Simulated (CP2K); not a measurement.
# C2H2ClSi (SMILES C#C[SiH]Cl): GFN1-xTB

What is the energy difference between two shapes of C2H2ClSi at GFN1-xTB? Input form: an ASE script.

The calculation is run with CP2K 2026.2.

1 further run of the same task is left out (it didn't finish).

## 1. The system as given

The species is C2H2ClSi (6 atoms), meant as a doublet with charge 0. SMILES: `C#C[SiH]Cl`. The coordinates come from a PBE0-D4/def2-TZVP relaxation.

Bond lengths: C1–C2 1.209 Å, C2–Si3 1.803 Å, Si3–Cl4 2.050 Å, C1–H5 1.066 Å, Si3–H6 1.483 Å. Angles: C1–C2–Si3 173.7°, C2–Si3–Cl4 110.6°, C2–C1–H5 179.1°, C2–Si3–H6 111.0°, Cl4–Si3–H6 109.1°.

## 2. Energy and gradient at GFN1-xTB

molecule.xyz reads:

```xyz
6

C      0.714800     0.643200    -1.492400
C      0.338800     0.173700    -0.443400
Si    -0.056100    -0.632400     1.120600
Cl    -1.813800    -1.676600     0.970900
H      1.032800     1.066900    -2.417800
H     -0.174500     0.361200     2.215700
```

job.py reads:

```python
import numpy as np
from ase.io import read
from ase.calculators.cp2k import CP2K

atoms = read("molecule.xyz")
atoms.set_cell([10.8, 10.7, 12.6])
atoms.center()
cp2k_input = """
&FORCE_EVAL
    METHOD QUICKSTEP
    &DFT
        CHARGE 0
        MULTIPLICITY 2
        UNRESTRICTED_KOHN_SHAM T
        &QS
            METHOD XTB
            EPS_DEFAULT 1.0E-10
            &XTB
                GFN_TYPE TBLITE
                &TBLITE
                    METHOD GFN1
                &END TBLITE
                CHECK_ATOMIC_CHARGES F
            &END XTB
        &END QS
        ! no periodic images
        &POISSON
            PERIODIC NONE
            POISSON_SOLVER ANALYTIC
        &END POISSON
        &SCF
            SCF_GUESS ATOMIC
            EPS_SCF 1.0E-07
            MAX_SCF 150
            ADDED_MOS 2
            &DIAGONALIZATION
                ALGORITHM STANDARD
            &END DIAGONALIZATION
            &MIXING
                METHOD DIRECT_P_MIXING
                ALPHA 0.4
            &END MIXING
            &SMEAR ON
                METHOD FERMI_DIRAC
                ELECTRONIC_TEMPERATURE [K] 300
            &END SMEAR
        &END SCF
        ! extra output
        &PRINT
            &MOMENTS
                PERIODIC F
                REFERENCE COM
                MAX_MOMENT 1
            &END MOMENTS
            &MO ON
                ENERGIES T
                OCCUPATION_NUMBERS T
                NDIGITS 6
                &EACH
                    QS_SCF 0
                &END EACH
                ADD_LAST NUMERIC
            &END MO
            &HIRSHFELD OFF
            &END HIRSHFELD
        &END PRINT
    &END DFT
    ! structure
    &SUBSYS
    &END SUBSYS
&END FORCE_EVAL
"""
calculator = CP2K(command="cp2k.psmp -s", label="molecule", inp=cp2k_input, basis_set=None, basis_set_file=None, potential_file=None, pseudo_potential=None, xc=None, cutoff=None, max_scf=None, charge=None, uks=False,
            force_eval_method=None, print_level="LOW", poisson_solver=None, stress_tensor=False)
atoms.calc = calculator
e = atoms.get_potential_energy()
f = atoms.get_forces()
print(f"energy = {e:.6f} eV")
print("forces (eV/angstrom):")
for s, v in zip(atoms.get_chemical_symbols(), f):
    print(f"{s:2s} {v[0]:10.5f} {v[1]:10.5f} {v[2]:10.5f}")
```

Run with:

```sh
OMP_NUM_THREADS=1 python job.py
```

Log:

```text
energy = -308.557043 eV
forces (eV/angstrom):
C     0.33385    0.38009   -0.89976
C    -0.23056    0.18993    0.25715
Si   -0.53884   -0.72487    0.86281
Cl    0.53607    0.41650    0.06320
H    -0.04810   -0.09979    0.15771
H    -0.05241   -0.16186   -0.44111
```

molecule.out:

```text
CP2K| version string:                                       CP2K version 2026.2
 CP2K| Input file name                                              molecule.inp

[... 19 lines left out ...]
 *** WARNING in qs_kind_types.F:2330 :: Information provided in the input ***
[... 73 lines left out ...]
  Step     Update method      Time    Convergence         Total energy    Change
[... 19 lines left out ...]
  Repulsive potential energy:                                   0.16247217174123
[... 2 lines left out ...]
  Non-self consistent dispersion energy:                       -0.00216164945888
[... 4 lines left out ...]
  Total energy:                                               -11.33926317201783
[... 3 lines left out ...]
 TB_DIPOLE| Ref. Point [Bohr]       9.83783796       9.29479383      12.99156064
[... 2 lines left out ...]
 TB_DIPOLE| Derivative [a.u.]       0.00000000       0.00000000       0.00000000
[... 49 lines left out ...]
 -------------------------------------------------------------------------------
```

Run time: 1.5 s. Hardware: 1 thread of Arm Neoverse N1, shared host; peak memory 0.14 GiB.

## 3. The distorted shape, same level

molecule.xyz reads:

```xyz
6

C      0.721747     0.642550    -1.515639
C      0.323500     0.160849    -0.407789
Si    -0.089658    -0.663521     1.118277
Cl    -1.811184    -1.656324     0.960108
H      1.026333     1.079607    -2.432190
H     -0.144001     0.345442     2.211362
```

job.py reads:

```python
import numpy as np
from ase.io import read
from ase.calculators.cp2k import CP2K

atoms = read("molecule.xyz")
atoms.set_cell([10.8, 10.7, 12.6])
atoms.center()
template = """
&FORCE_EVAL
   METHOD Quickstep
   &DFT
      MULTIPLICITY 2
      LSD T
      &QS
         METHOD XTB
         EPS_DEFAULT 1.0E-10
         &XTB
            GFN_TYPE TBLITE
            &TBLITE
               METHOD GFN1
            &END TBLITE
            CHECK_ATOMIC_CHARGES F
         &END XTB
      &END QS
      &POISSON
         PERIODIC NONE
         POISSON_SOLVER ANALYTIC
      &END POISSON
      &SCF
         SCF_GUESS ATOMIC
         EPS_SCF 1.0E-07
         MAX_SCF 150
         ADDED_MOS 2
         &DIAGONALIZATION
            ALGORITHM STANDARD
         &END DIAGONALIZATION
         &MIXING
            METHOD DIRECT_P_MIXING
            ALPHA 0.4
         &END MIXING
         &SMEAR ON
            METHOD FERMI_DIRAC
            ELECTRONIC_TEMPERATURE [K] 300
         &END SMEAR
      &END SCF
      &PRINT
         &MOMENTS
            PERIODIC F
            REFERENCE COM
            MAX_MOMENT 1
         &END MOMENTS
         &MO ON
            ENERGIES T
            OCCUPATION_NUMBERS T
            NDIGITS 6
            &EACH
               QS_SCF 0
            &END EACH
            ADD_LAST NUMERIC
         &END MO
         &HIRSHFELD OFF
         &END HIRSHFELD
      &END PRINT
   &END DFT
   &SUBSYS
   &END SUBSYS
&END FORCE_EVAL
"""
calculator = CP2K(command="cp2k.psmp -s", label="molecule", inp=template, basis_set=None, basis_set_file=None, potential_file=None, pseudo_potential=None, xc=None, cutoff=None, max_scf=None, charge=None, uks=False,
            force_eval_method=None, print_level="LOW", poisson_solver=None, stress_tensor=False)
atoms.calc = calculator
print("E / eV:", round(atoms.get_potential_energy(), 6))
forces = atoms.get_forces()
print(np.array2string(forces, precision=5, suppress_small=True))
print("largest force / (eV/A): %.4f" % np.linalg.norm(forces, axis=1).max())
```

Run with:

```sh
OMP_NUM_THREADS=1 python job.py
```

Log:

```text
E / eV: -308.425147
[[-1.37429 -1.6861   3.87634]
 [ 1.50782  2.29315 -4.5649 ]
 [ 0.30528 -0.11915  1.07601]
 [-0.386   -0.14933  0.03682]
 [ 0.01787 -0.05439  0.01719]
 [-0.07068 -0.28418 -0.44146]]
largest force / (eV/A): 5.3264
```

molecule.out:

```text
CP2K| version string:                                       CP2K version 2026.2
 CP2K| Input file name                                              molecule.inp

[... 19 lines left out ...]
 *** WARNING in qs_kind_types.F:2330 :: Information provided in the input ***
[... 73 lines left out ...]
  Step     Update method      Time    Convergence         Total energy    Change
[... 20 lines left out ...]
  Repulsive potential energy:                                   0.13761735400986
[... 2 lines left out ...]
  Non-self consistent dispersion energy:                       -0.00216108560106
[... 4 lines left out ...]
  Total energy:                                               -11.33441609816254
[... 3 lines left out ...]
 TB_DIPOLE| Ref. Point [Bohr]       9.82194451       9.25686938      13.00254460
[... 2 lines left out ...]
 TB_DIPOLE| Derivative [a.u.]       0.00000000       0.00000000       0.00000000
[... 49 lines left out ...]
 -------------------------------------------------------------------------------
```

Wall time 1.5 s (1 thread of Arm Neoverse N1, shared host); peak memory 0.14 GiB.

## 4. What came out

Level: GFN1-xTB.

| quantity | value |
| --- | --- |
| first shape: total energy | -11.33926 Eh |
| first shape: dipole moment (from atomic charges alone) | 0.77 D |
| first shape: HOMO energy (highest over α and β) | -9.07 eV |
| first shape: LUMO energy (lowest over α and β) | -8.56 eV |
| distorted shape: total energy | -11.33442 Eh |
| distorted shape: dipole moment (from atomic charges alone) | 0.46 D |
| distorted shape: HOMO energy (highest over α and β) | -8.99 eV |
| distorted shape: LUMO energy (lowest over α and β) | -8.50 eV |
| energy change with the atoms displaced | 0.132 eV |

What this shows: With the atoms displaced the energy rises by 0.13 eV (12.7 kJ/mol). The first shape isn't relaxed at this level, so the change isn't measured from a minimum. The dipole (first shape) comes from point charges on the atoms alone, without atomic dipoles, so it is partial. The dipole (distorted shape) comes from point charges on the atoms alone, without atomic dipoles, so it is partial.
